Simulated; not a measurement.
# Hg2O3: one candidate structure, part 2 of 3

Aim: relax Hg2O3 from this start, corundum type (R-3c, No. 167), and see where it ends.

DFT PBE, scalar-relativistic, plane waves, PAW. The steps go on from the part before.

### Step 3. Full relaxation

input.yaml

```yaml
crystal:
  lattice:
    - [2.8644868628, 1.6538122613, 5.2137962519]
    - [-2.8644868628, 1.6538122613, 5.2137962519]
    - [0.0, -3.3076245227, 5.2137962519]
  atoms:
    - { symbol: Hg, position: [0.85218, 0.85218, 0.85218] }
    - { symbol: Hg, position: [0.64782, 0.64782, 0.64782] }
    - { symbol: Hg, position: [0.14782, 0.14782, 0.14782] }
    - { symbol: Hg, position: [0.35218, 0.35218, 0.35218] }
    - { symbol: O, position: [0.05625, 0.44375, 0.75] }
    - { symbol: O, position: [0.75, 0.05625, 0.44375] }
    - { symbol: O, position: [0.44375, 0.75, 0.05625] }
    - { symbol: O, position: [0.94375, 0.55625, 0.25] }
    - { symbol: O, position: [0.25, 0.94375, 0.55625] }
    - { symbol: O, position: [0.55625, 0.25, 0.94375] }
basis:
  ecutwfc: 420
kpoints:
  mp_grid: { grid: [12, 12, 12] }
hamiltonian:
  xc: pbe
scf:
  occupations: { method: gaussian, width: 0.1 }
output:
  forces: true
  stress: true
  eigenvalues: true
relax:
  adjacent_minimum: "off"
  f_tol: 0.01
  max_steps: 80
  cell: { stress_tol: 0.05 }
```

Launch:

```bash
$ dft run input.yaml --threads 1 --pin off --max-ram 2560MiB --backend cpu --events-out ev --progress --plain --runs-dir out
```

The log of the run:

```text
Warning: RAYON_NUM_THREADS=1 ignored (pool sized by the plan → 1); use --threads N
Engine: dft, x86_64-unknown-linux-gnu
Pseudopotentials: kind: paw
Pseudopotential: Hg, paw, valence charge 20, recommended cutoff 420 eV (normal), Hg.paw
Pseudopotential: O, paw, valence charge 6, recommended cutoff 420 eV (normal), O.paw
Functional definition: PBE
  parameter kappa = 0.804
  parameter beta = 0.06672455060314922
  exchange = pbe_x(kappa = kappa, mu = beta*pi^2/3)
  correlation = pbe_c(beta = beta)
Crystal: 10 atoms, lattice volume = 148.197 Å³
Basis set: ecut = 420 eV, 2915 PW (Γ), exchange–correlation on 90×90×90 points (8 copies of the dense FFT grid, shifted against one another)
Bands: 70, of which v1, the nominal top of the filled ones, is band 58 counted from 1 (57 counted from 0)
Symmetry: 12 space group operations
Space group: R-3c (ITA 167), of the structure as read, at distance tolerance 5.3e-5 Å
k-points: 189 of 1728
Non-local potential: Hg, projectors of the file, l = 0: 3, l = 1: 2, l = 2: 2, l = 3: 1
Non-local potential: O, projectors of the file, l = 0: 2, l = 1: 2, l = 2: 1
PAW form: soft (Blöchl's): semilocal exchange-correlation on the pseudo side does not see the compensation charge
PAW one-centre angular grid: Hg, 590 points (default); XC on 64 Gauss nodes
PAW one-centre angular grid: O, 110 points (default); XC on 64 Gauss nodes
Initial density: superposition of atomic densities (neutral atoms: chi_scale 0, normalization atom), corrected by the library's trained network
Initial wavefunctions: pseudopotential atomic-orbital guess
Functional: x = pbe(κ = 0.804, μ = 0.2195149727645171), c = pbe(β = 0.06672455060314922)
SCF iter   1: F=—  HF=-58642.074690 eV  |F-HF|=—  |Δ(HF+E_count)|=         —  Δρ=6.18e-3  dr2=3.24e-2  ethr=1.77e-3  ⟨swp⟩=5.0  Hψ=44302  notcnv=0  defer=305
preconditioner: auto → LDOS  [metal: Δε(μ)=0.001 eV  Ē_g=11.847 eV  σ=0.100 eV  W_gap=0.00  n_scr=52 (ndim 8)  ℏωp=28.0 eV  f_vac=0.105  D(μ)=13.99/eV (n_scr^D=174)  β→1.0]
SCF iter   2: F=—  HF=-58642.073547 eV  |F-HF|=—  |Δ(HF+E_count)|=   1.14e-3  Δρ=2.88e-3  dr2=1.07e-2  ethr=2.80e-5  ⟨swp⟩=2.1  Hψ=20737  notcnv=0  defer=766
SCF iter   3: F=—  HF=-58642.072338 eV  |F-HF|=—  |Δ(HF+E_count)|=   1.21e-3  Δρ=1.78e-3  dr2=5.29e-3  ethr=9.27e-6  ⟨swp⟩=1.0  Hψ=12112  notcnv=0  defer=766
SCF iter   4: F=—  HF=-58642.071162 eV  |F-HF|=—  |Δ(HF+E_count)|=   1.18e-3  Δρ=5.00e-4  dr2=4.41e-4  ethr=4.56e-6  ⟨swp⟩=2.0  Hψ=14678  notcnv=0  defer=766
SCF iter   5: F=—  HF=-58642.071092 eV  |F-HF|=—  |Δ(HF+E_count)|=   7.01e-5  Δρ=1.61e-4  dr2=3.72e-5  ethr=3.80e-7  ⟨swp⟩=2.1  Hψ=18961  notcnv=0  defer=766
SCF iter   6: F=—  HF=-58642.071335 eV  |F-HF|=—  |Δ(HF+E_count)|=   2.43e-4  Δρ=4.13e-5  dr2=3.01e-6  ethr=3.20e-8  ⟨swp⟩=2.0  Hψ=21944  notcnv=0  defer=766
SCF iter   7: F=—  HF=-58642.071335 eV  |F-HF|=—  |Δ(HF+E_count)|=   5.76e-8  Δρ=1.02e-5  dr2=1.04e-7  ethr=2.59e-9  ⟨swp⟩=2.0  Hψ=18923  notcnv=0  defer=766
SCF iter   8: F=-58642.071335 eV  HF=-58642.071335 eV  |F-HF|=5.99e-9  |Δ(HF+E_count)|=   3.24e-8  Δρ=1.83e-6  dr2=2.48e-9  ethr=8.62e-11  ⟨swp⟩=9.7  Hψ=54419  notcnv=0
SCF 1 converged in 8 iterations: F = -58642.071335 eV  dr2 = 2.48e-9
relax step   1: F+E_penalty+E_count = -58642.07133487 eV  Δ(F+E_penalty+E_count) = +0.000e0 eV  max|allowed force component| = 3.175e-1 eV/Å  Δτ_max = 0.0000 Å  P = +0.296 GPa  Ω = 148.197 Å³  (8 SCF iters, dr2 threshold 1.00e-7 eV, accepted)
Crystal: 10 atoms, lattice volume = 148.140 Å³
Basis set: ecut = 420 eV, 2897 PW (Γ), exchange–correlation on 90×90×90 points (8 copies of the dense FFT grid, shifted against one another)
Initial density: handed on by an earlier stage of this run
Initial wavefunctions: those handed on with the density
iter 1 solved again at ethr=2.10e-5 eV; its pass at ethr=3.10e-3 eV (dr2=2.43e-2 eV) is discarded
SCF iter   1: F=—  HF=-58642.129763 eV  |F-HF|=—  |Δ(HF+E_count)|=         —  Δρ=7.12e-3  dr2=2.47e-2  ethr=2.10e-5  ⟨swp⟩=1.9  Hψ=54977  notcnv=0
preconditioner: auto → LDOS  [metal: Δε(μ)=0.001 eV  Ē_g=11.812 eV  σ=0.100 eV  W_gap=0.01  n_scr=52 (ndim 8)  ℏωp=28.0 eV  f_vac=0.104  D(μ)=14.84/eV (n_scr^D=174)  β→1.0]
SCF iter   2: F=—  HF=-58642.128524 eV  |F-HF|=—  |Δ(HF+E_count)|=   1.24e-3  Δρ=2.37e-3  dr2=1.21e-2  ethr=2.10e-5  ⟨swp⟩=2.0  Hψ=20146  notcnv=0
SCF iter   3: F=—  HF=-58642.124687 eV  |F-HF|=—  |Δ(HF+E_count)|=   3.84e-3  Δρ=8.67e-4  dr2=1.22e-3  ethr=1.04e-5  ⟨swp⟩=2.0  Hψ=20090  notcnv=0
SCF iter   4: F=—  HF=-58642.124483 eV  |F-HF|=—  |Δ(HF+E_count)|=   2.04e-4  Δρ=5.28e-4  dr2=5.18e-4  ethr=1.05e-6  ⟨swp⟩=2.0  Hψ=17211  notcnv=0
SCF iter   5: F=—  HF=-58642.124660 eV  |F-HF|=—  |Δ(HF+E_count)|=   1.77e-4  Δρ=3.02e-4  dr2=1.60e-4  ethr=4.47e-7  ⟨swp⟩=1.0  Hψ=13230  notcnv=0
SCF iter   6: F=—  HF=-58642.124619 eV  |F-HF|=—  |Δ(HF+E_count)|=   4.02e-5  Δρ=6.20e-5  dr2=3.87e-6  ethr=1.38e-7  ⟨swp⟩=2.0  Hψ=17950  notcnv=0
SCF iter   7: F=-58642.124619 eV  HF=-58642.124619 eV  |F-HF|=8.88e-8  |Δ(HF+E_count)|=   6.51e-7  Δρ=9.95e-6  dr2=7.63e-8  ethr=8.62e-10  ⟨swp⟩=5.4  Hψ=51212  notcnv=0
SCF 2 converged in 7 iterations: F = -58642.124619 eV  dr2 = 7.63e-8
relax step   2: F+E_penalty+E_count = -58642.12461889 eV  Δ(F+E_penalty+E_count) = -5.328e-2 eV  max|allowed force component| = 5.220e-2 eV/Å  Δτ_max = 0.0423 Å  P = +0.190 GPa  Ω = 148.140 Å³  energy of the carried Pulay correction = +1.811e-4 eV  (7 SCF iters, dr2 threshold 1.00e-6 eV, accepted)
Crystal: 10 atoms, lattice volume = 148.427 Å³
Basis set: ecut = 420 eV, 2891 PW (Γ), exchange–correlation on 90×90×90 points (8 copies of the dense FFT grid, shifted against one another)
iter 1 solved again at ethr=4.41e-7 eV; its pass at ethr=3.10e-3 eV (dr2=5.11e-4 eV) is discarded
SCF iter   1: F=—  HF=-58642.125284 eV  |F-HF|=—  |Δ(HF+E_count)|=         —  Δρ=1.01e-3  dr2=5.03e-4  ethr=4.41e-7  ⟨swp⟩=2.0  Hψ=63210  notcnv=0
preconditioner: auto → LDOS  [metal: Δε(μ)=0.001 eV  Ē_g=11.792 eV  σ=0.100 eV  W_gap=0.00  n_scr=52 (ndim 8)  ℏωp=27.9 eV  f_vac=0.105  D(μ)=14.85/eV (n_scr^D=174)  β→1.0]
SCF iter   2: F=—  HF=-58642.125239 eV  |F-HF|=—  |Δ(HF+E_count)|=   4.50e-5  Δρ=3.46e-4  dr2=1.08e-4  ethr=4.33e-7  ⟨swp⟩=2.0  Hψ=21246  notcnv=0
SCF iter   3: F=—  HF=-58642.125473 eV  |F-HF|=—  |Δ(HF+E_count)|=   2.34e-4  Δρ=1.32e-4  dr2=3.17e-5  ethr=9.31e-8  ⟨swp⟩=2.0  Hψ=20087  notcnv=0
SCF iter   4: F=—  HF=-58642.125469 eV  |F-HF|=—  |Δ(HF+E_count)|=   3.93e-6  Δρ=9.18e-5  dr2=1.52e-5  ethr=2.73e-8  ⟨swp⟩=2.0  Hψ=17257  notcnv=0
SCF iter   5: F=—  HF=-58642.125467 eV  |F-HF|=—  |Δ(HF+E_count)|=   2.59e-6  Δρ=4.99e-5  dr2=4.62e-6  ethr=1.31e-8  ⟨swp⟩=2.0  Hψ=20069  notcnv=0
SCF iter   6: F=-58642.125465 eV  HF=-58642.125465 eV  |F-HF|=1.40e-7  |Δ(HF+E_count)|=   1.16e-6  Δρ=1.36e-5  dr2=2.42e-7  ethr=3.28e-10  ⟨swp⟩=2.4  Hψ=48300  notcnv=0
SCF 3 converged in 6 iterations: F = -58642.125465 eV  dr2 = 2.42e-7
relax step   3: F+E_penalty+E_count = -58642.12546533 eV  Δ(F+E_penalty+E_count) = -8.464e-4 eV  max|allowed force component| = 9.564e-3 eV/Å  Δτ_max = 0.0040 Å  P = -0.091 GPa  Ω = 148.427 Å³  energy of the carried Pulay correction = -7.390e-4 eV  (6 SCF iters, dr2 threshold 3.81e-7 eV, accepted)
[... 8 lines left out ...]
relax step   4: F+E_penalty+E_count = -58642.12598868 eV  Δ(F+E_penalty+E_count) = -5.234e-4 eV  max|allowed force component| = 2.004e-3 eV/Å  Δτ_max = 0.0015 Å  P = +0.014 GPa  Ω = 148.314 Å³  energy of the carried Pulay correction = -3.765e-4 eV  (4 SCF iters, dr2 threshold 5.71e-8 eV, accepted)
[... 12 lines left out ...]
relax step   5: F+E_penalty+E_count = -58642.12781411 eV  Δ(F+E_penalty+E_count) = -1.825e-3 eV  max|allowed force component| = 1.702e-3 eV/Å  Δτ_max = 0.0000 Å  P = +0.030 GPa  Ω = 148.314 Å³  stress off target by 8.72e-2 GPa  SCF on the basis re-selected at this cell (its energy is not comparable with the rows above)  (8 SCF iters)
[... 13 lines left out ...]
relax step   6: F+E_penalty+E_count = -58642.12828528 eV  Δ(F+E_penalty+E_count) = -4.712e-4 eV  max|allowed force component| = 8.181e-3 eV/Å  Δτ_max = 0.0033 Å  P = +0.055 GPa  Ω = 148.210 Å³  energy of the carried Pulay correction = +3.447e-4 eV  (7 SCF iters, dr2 threshold 1.90e-8 eV, accepted)
[... 10 lines left out ...]
relax step   7: F+E_penalty+E_count = -58642.12803663 eV  Δ(F+E_penalty+E_count) = +2.487e-4 eV  max|allowed force component| = 4.650e-4 eV/Å  Δτ_max = 0.0012 Å  P = -0.000 GPa  Ω = 148.299 Å³  energy of the carried Pulay correction = +6.151e-5 eV  (6 SCF iters, dr2 threshold 1.21e-8 eV, accepted)
iter 1 solved again at ethr=7.55e-8 eV; its pass at ethr=3.10e-3 eV (dr2=8.76e-5 eV) is discarded
SCF iter   1: F=—  HF=-58642.127611 eV  |F-HF|=—  |Δ(HF+E_count)|=         —  Δρ=8.11e-5  dr2=2.30e-7  ethr=7.55e-8  ⟨swp⟩=3.0  Hψ=80282  notcnv=0
preconditioner: auto → LDOS  [metal: Δε(μ)=0.001 eV  Ē_g=11.796 eV  σ=0.100 eV  W_gap=0.01  n_scr=52 (ndim 8)  ℏωp=27.9 eV  f_vac=0.104  D(μ)=14.89/eV (n_scr^D=174)  β→1.0]
SCF iter   2: F=—  HF=-58642.128050 eV  |F-HF|=—  |Δ(HF+E_count)|=   4.39e-4  Δρ=3.61e-6  dr2=6.63e-9  ethr=1.98e-10  ⟨swp⟩=2.0  Hψ=21205  notcnv=0
SCF iter   3: F=—  HF=-58642.128050 eV  |F-HF|=—  |Δ(HF+E_count)|=  5.82e-11  Δρ=1.57e-6  dr2=1.61e-9  ethr=5.72e-12  ⟨swp⟩=2.4  Hψ=20737  notcnv=0
SCF iter   4: F=—  HF=-58642.128050 eV  |F-HF|=—  |Δ(HF+E_count)|=  3.42e-10  Δρ=5.95e-7  dr2=4.60e-10  ethr=1.38e-12  ⟨swp⟩=2.0  Hψ=20247  notcnv=0
SCF iter   5: F=—  HF=-58642.128050 eV  |F-HF|=—  |Δ(HF+E_count)|=  2.91e-11  Δρ=3.57e-7  dr2=2.37e-10  ethr=1.00e-12  ⟨swp⟩=1.0  Hψ=13230  notcnv=0
SCF iter   6: F=-58642.128050 eV  HF=-58642.128050 eV  |F-HF|=2.18e-11  |Δ(HF+E_count)|=  2.18e-11  Δρ=1.14e-7  dr2=2.24e-11  ethr=1.00e-12  ⟨swp⟩=3.1  Hψ=45032  notcnv=0
SCF 8 converged in 6 iterations: F = -58642.128050 eV  dr2 = 2.24e-11
relax step   8: F+E_penalty+E_count = -58642.12805040 eV  Δ(F+E_penalty+E_count) = -1.377e-5 eV  max|allowed force component| = 4.871e-4 eV/Å  Δτ_max = 0.0000 Å  P = -0.000 GPa  Ω = 148.299 Å³  stress off target by 1.47e-2 GPa  SCF on the basis re-selected at this cell (its energy is not comparable with the rows above)  (6 SCF iters)
basis re-selected at this cell: Δ(F+E_penalty+E_count) = -1.377e-5 eV, ΔP = -0.000 GPa vs the last step (what re-selecting the basis moved, of the pressure what is left beyond the Pulay correction that the steps carried, after the strain that the cell walked since its last selection, with what the two solves' SCF thresholds leave and, on support functions, any second-order correction that the steps lacked; it is no measure of the basis error at this ecutwfc). This SCF's stress stands 1.47e-2 GPa from its target on what of the cell is left free (relax.cell.stress_tol is 5.00e-2 GPa) and its largest allowed force component is 4.87e-4 eV/Å (relax.f_tol is 1.00e-2 eV/Å): within both
SCF converged after 6 iterations
Free energy (F): -58642.128050 eV
Harris-Foulkes:  -58642.128050 eV  (|F-HF|=2.18e-11)
Internal energy: -58642.053618 eV  (E = F + TS)
E sigma→0 (E₀):  -58642.090834 eV
Entropy (-TS):   -0.074432 eV (-7.443 meV/atom)
Fermi energy:    9.687309 eV
--- Per-component energies (eV) ---
  E_band       = -1771.445591
  E_kinetic    = 3431.761009
  E_local      = -13122.740925  (includes V_loc(G=0)·N_el)
  E_nonlocal   = 587.463261
  E_hartree    = 5445.579446
  E_xc         = -1312.515486
  E_vxc        = -1598.491318  (∫ρ·V_xc dr)
  E_paw        = -40716.060159  (= ΣΔE_a)
  E_vpaw       = -1960.613958  (= ΣTr[D̂ρ^β])
  E_aug_tail   = 0.017849  (compensation charges beyond the density's cutoff)
  E_ewald      = -12955.558613
  E_smearing   = -0.074432  (= −TS)
  E_closure    = -0.000000  (closes the sum)
  Σ components = -58642.128050   (vs F -58642.128050, Δ=0.00e0)
--- Forces (eV/Å), atoms counted from 1 ---
  atom   1  Hg     0.00000000     0.00000000    -0.00048711
  atom   2  Hg     0.00000000    -0.00000000     0.00048711
  atom   3  Hg    -0.00000000    -0.00000000     0.00048711
  atom   4  Hg    -0.00000000     0.00000000    -0.00048711
  atom   5  O     -0.00010314     0.00000000    -0.00000000
  atom   6  O      0.00005157    -0.00008932    -0.00000000
  atom   7  O      0.00005157     0.00008932     0.00000000
  atom   8  O      0.00010314    -0.00000000     0.00000000
  atom   9  O     -0.00005157     0.00008932     0.00000000
  atom  10  O     -0.00005157    -0.00008932    -0.00000000
  max |Σ_I F_I| component: 8.66e-18 eV/Å
--- Stress (GPa, compression-positive) ---
        0.006814       0.000000       0.000000
       -0.000000       0.006814       0.000000
        0.000000       0.000000      -0.014663
  P = ⅓ Tr σ = -0.0003 GPa (-0.003 kbar)
--- Band table (eV; the first three rows and the last of 189) ---
  k-point 0: bands = ["-103.7882", "-103.7880", "-103.7879", "-103.7878", "-52.2765", "-52.2765", "-52.2759", "-52.2759", "-52.2703", "-52.2703", "-52.2700", "-52.2700", "-52.2431", "-52.2421", "-52.2312", "-52.2310", "-8.0493", "-7.2413", "-7.2413", "-7.1969", "-7.1969", "-7.1784", "2.9106", "2.9106", "2.9149", "3.1674", "3.1674", "3.4517", "3.5871", "3.7017", "3.7017", "3.8073", "3.8073", "4.2580", "4.2580", "4.4219", "4.4219", "4.5354", "4.5354", "4.6367", "5.0058", "5.0058", "5.3458", "5.3962", "6.4491", "6.4536", "6.4536", "6.8132", "7.5183", "7.8527", "7.8527", "8.4440", "8.5267", "8.5267", "9.1376", "9.1376", "9.6827", "9.7181", "9.7181", "10.1241", "10.1241", "14.2783", "14.4748", "15.4214", "17.6171", "18.7233", "18.7233", "18.7427", "19.4387", "19.5018"]
  k-point 1: bands = ["-103.7882", "-103.7880", "-103.7879", "-103.7878", "-52.2765", "-52.2764", "-52.2759", "-52.2758", "-52.2703", "-52.2702", "-52.2701", "-52.2700", "-52.2431", "-52.2421", "-52.2312", "-52.2310", "-8.0342", "-7.2430", "-7.2404", "-7.2140", "-7.1994", "-7.1755", "2.8994", "2.9173", "2.9204", "3.1812", "3.2044", "3.4604", "3.5767", "3.6874", "3.7000", "3.7920", "3.8041", "4.2164", "4.2450", "4.3890", "4.4269", "4.5364", "4.5508", "4.6735", "4.9678", "4.9878", "5.3274", "5.4498", "6.1950", "6.5295", "6.7128", "6.8736", "7.5285", "7.8170", "7.8501", "8.3153", "8.4495", "8.5259", "9.1345", "9.1384", "9.7105", "9.7165", "9.9507", "10.0704", "10.1095", "14.2581", "14.4936", "15.3700", "17.4858", "18.5485", "18.6640", "18.7503", "19.3931", "19.5461"]
  k-point 2: bands = ["-103.7882", "-103.7880", "-103.7879", "-103.7878", "-52.2765", "-52.2764", "-52.2760", "-52.2754", "-52.2706", "-52.2704", "-52.2701", "-52.2700", "-52.2430", "-52.2421", "-52.2312", "-52.2310", "-7.9900", "-7.2603", "-7.2420", "-7.2377", "-7.2063", "-7.1767", "2.8809", "2.9361", "2.9479", "3.2190", "3.2832", "3.4563", "3.5439", "3.6721", "3.6848", "3.7782", "3.7998", "4.1010", "4.2228", "4.3490", "4.4422", "4.5199", "4.5760", "4.7302", "4.8751", "4.9502", "5.3238", "5.5461", "6.0024", "6.7292", "6.8291", "7.1128", "7.5644", "7.5648", "7.8462", "8.1804", "8.4232", "8.5192", "9.1263", "9.1368", "9.7012", "9.7064", "9.9310", "9.9478", "10.5673", "14.2072", "14.5117", "15.2097", "17.2687", "18.2406", "18.5352", "18.7954", "19.4196", "19.5466"]
  k-point 188: bands = ["-103.7881", "-103.7881", "-103.7878", "-103.7878", "-52.2763", "-52.2763", "-52.2763", "-52.2763", "-52.2700", "-52.2700", "-52.2700", "-52.2700", "-52.2422", "-52.2422", "-52.2316", "-52.2316", "-7.6378", "-7.6378", "-7.2191", "-7.2191", "-7.2191", "-7.2191", "3.1540", "3.1540", "3.2116", "3.2116", "3.2116", "3.2116", "3.5081", "3.5081", "3.5081", "3.5081", "4.4031", "4.4031", "4.4031", "4.4031", "4.6068", "4.6068", "4.6090", "4.6090", "4.6090", "4.6090", "4.9099", "4.9099", "6.5969", "6.5969", "7.4428", "7.4428", "7.5921", "7.5921", "7.5921", "7.5921", "8.6528", "8.6528", "8.6528", "8.6528", "9.7255", "9.7255", "9.7255", "9.7255", "12.7485", "12.7485", "14.9438", "14.9438", "17.8729", "17.8729", "18.8952", "18.8952", "18.8952", "18.8952"]
--- Relaxed structure (6 steps of the walk, 6 accepted, 2 SCFs on fresh bases) ---
  F+E_penalty+E_count = -58642.12805040 eV   max|allowed force component| = 4.871e-4 eV/Å   (the final SCF, on the basis selected at the relaxed cell)
  cell:  # Å, volume = 148.2986 Å³
    - [2.895379718164415, 1.671648259672084, 5.1066429505047735]
    - [-2.895379718164415, 1.671648259672084, 5.1066429505047735]
    - [-4.8215038125176235e-34, -3.3432965193931405, 5.106642950488743]
  atoms:
    - { symbol: Hg, position: [0.8540759234681221, 0.8540759234681221, 0.8540759234681219] }
    - { symbol: Hg, position: [0.6459240765318779, 0.6459240765318779, 0.6459240765318777] }
    - { symbol: Hg, position: [0.14592407653187808, 0.14592407653187808, 0.14592407653187806] }
    - { symbol: Hg, position: [0.354075923468122, 0.354075923468122, 0.35407592346812194] }
    - { symbol: O, position: [0.04794804142015213, 0.45205195857984776, 0.75] }
    - { symbol: O, position: [0.7499999999999998, 0.04794804142015213, 0.45205195857984753] }
    - { symbol: O, position: [0.4520519585798478, 0.75, 0.04794804142015202] }
    - { symbol: O, position: [0.9520519585798477, 0.5479480414201523, 0.2499999999999999] }
    - { symbol: O, position: [0.24999999999999983, 0.9520519585798475, 0.547948041420152] }
    - { symbol: O, position: [0.5479480414201523, 0.2500000000000001, 0.9520519585798477] }
```

Wall time 6.5 min (1 thread of Intel Xeon 6975P-C (Granite Rapids), shared host); peak memory 1.4 GiB.

Relaxation path:

| step | energy from step 1 (eV/cell) | largest force component (eV/Å) | pressure (GPa) | volume (Å³) |
| --- | --- | --- | --- | --- |
| 1 | 0.0000 | 0.3175 | 0.30 | 148.20 |
| 2 | -0.0533 | 0.0522 | 0.19 | 148.14 |
| 3 | -0.0541 | 0.0096 | -0.09 | 148.43 |
| 4 | -0.0547 | 0.0020 | 0.01 | 148.31 |
| 5 | -0.0565 | 0.0017 | 0.03 | 148.31 |
| 6 | -0.0569 | 0.0082 | 0.05 | 148.21 |
| 7 | -0.0567 | 0.0005 | 0.00 | 148.30 |
| 8 | -0.0567 | 0.0005 | 0.00 | 148.30 |

Step 1 is the start. Steps 5, 8 each repeat the geometry before them on a plane-wave basis chosen anew, so the energy can jump there without any move.

Lengths and angles in the start's conventional setting:

|  | before | after | change |
| --- | --- | --- | --- |
| a (Å) | 5.729 | 5.791 | +1.1 % |
| b (Å) | 5.729 | 5.791 | +1.1 % |
| c (Å) | 15.641 | 15.320 | -2.1 % |
| volume (Å³/atom) | 14.82 | 14.83 | +0.1 % |
| shortest distance (Å) | 2.233 | 2.255 | +1.0 % |
| space group (0.01 Å) | R-3c | R-3c | same |

Forces and stress were held to the start's 12 operations: a distortion of lower symmetry was not tested.

(Continued in part 3 of 3.)
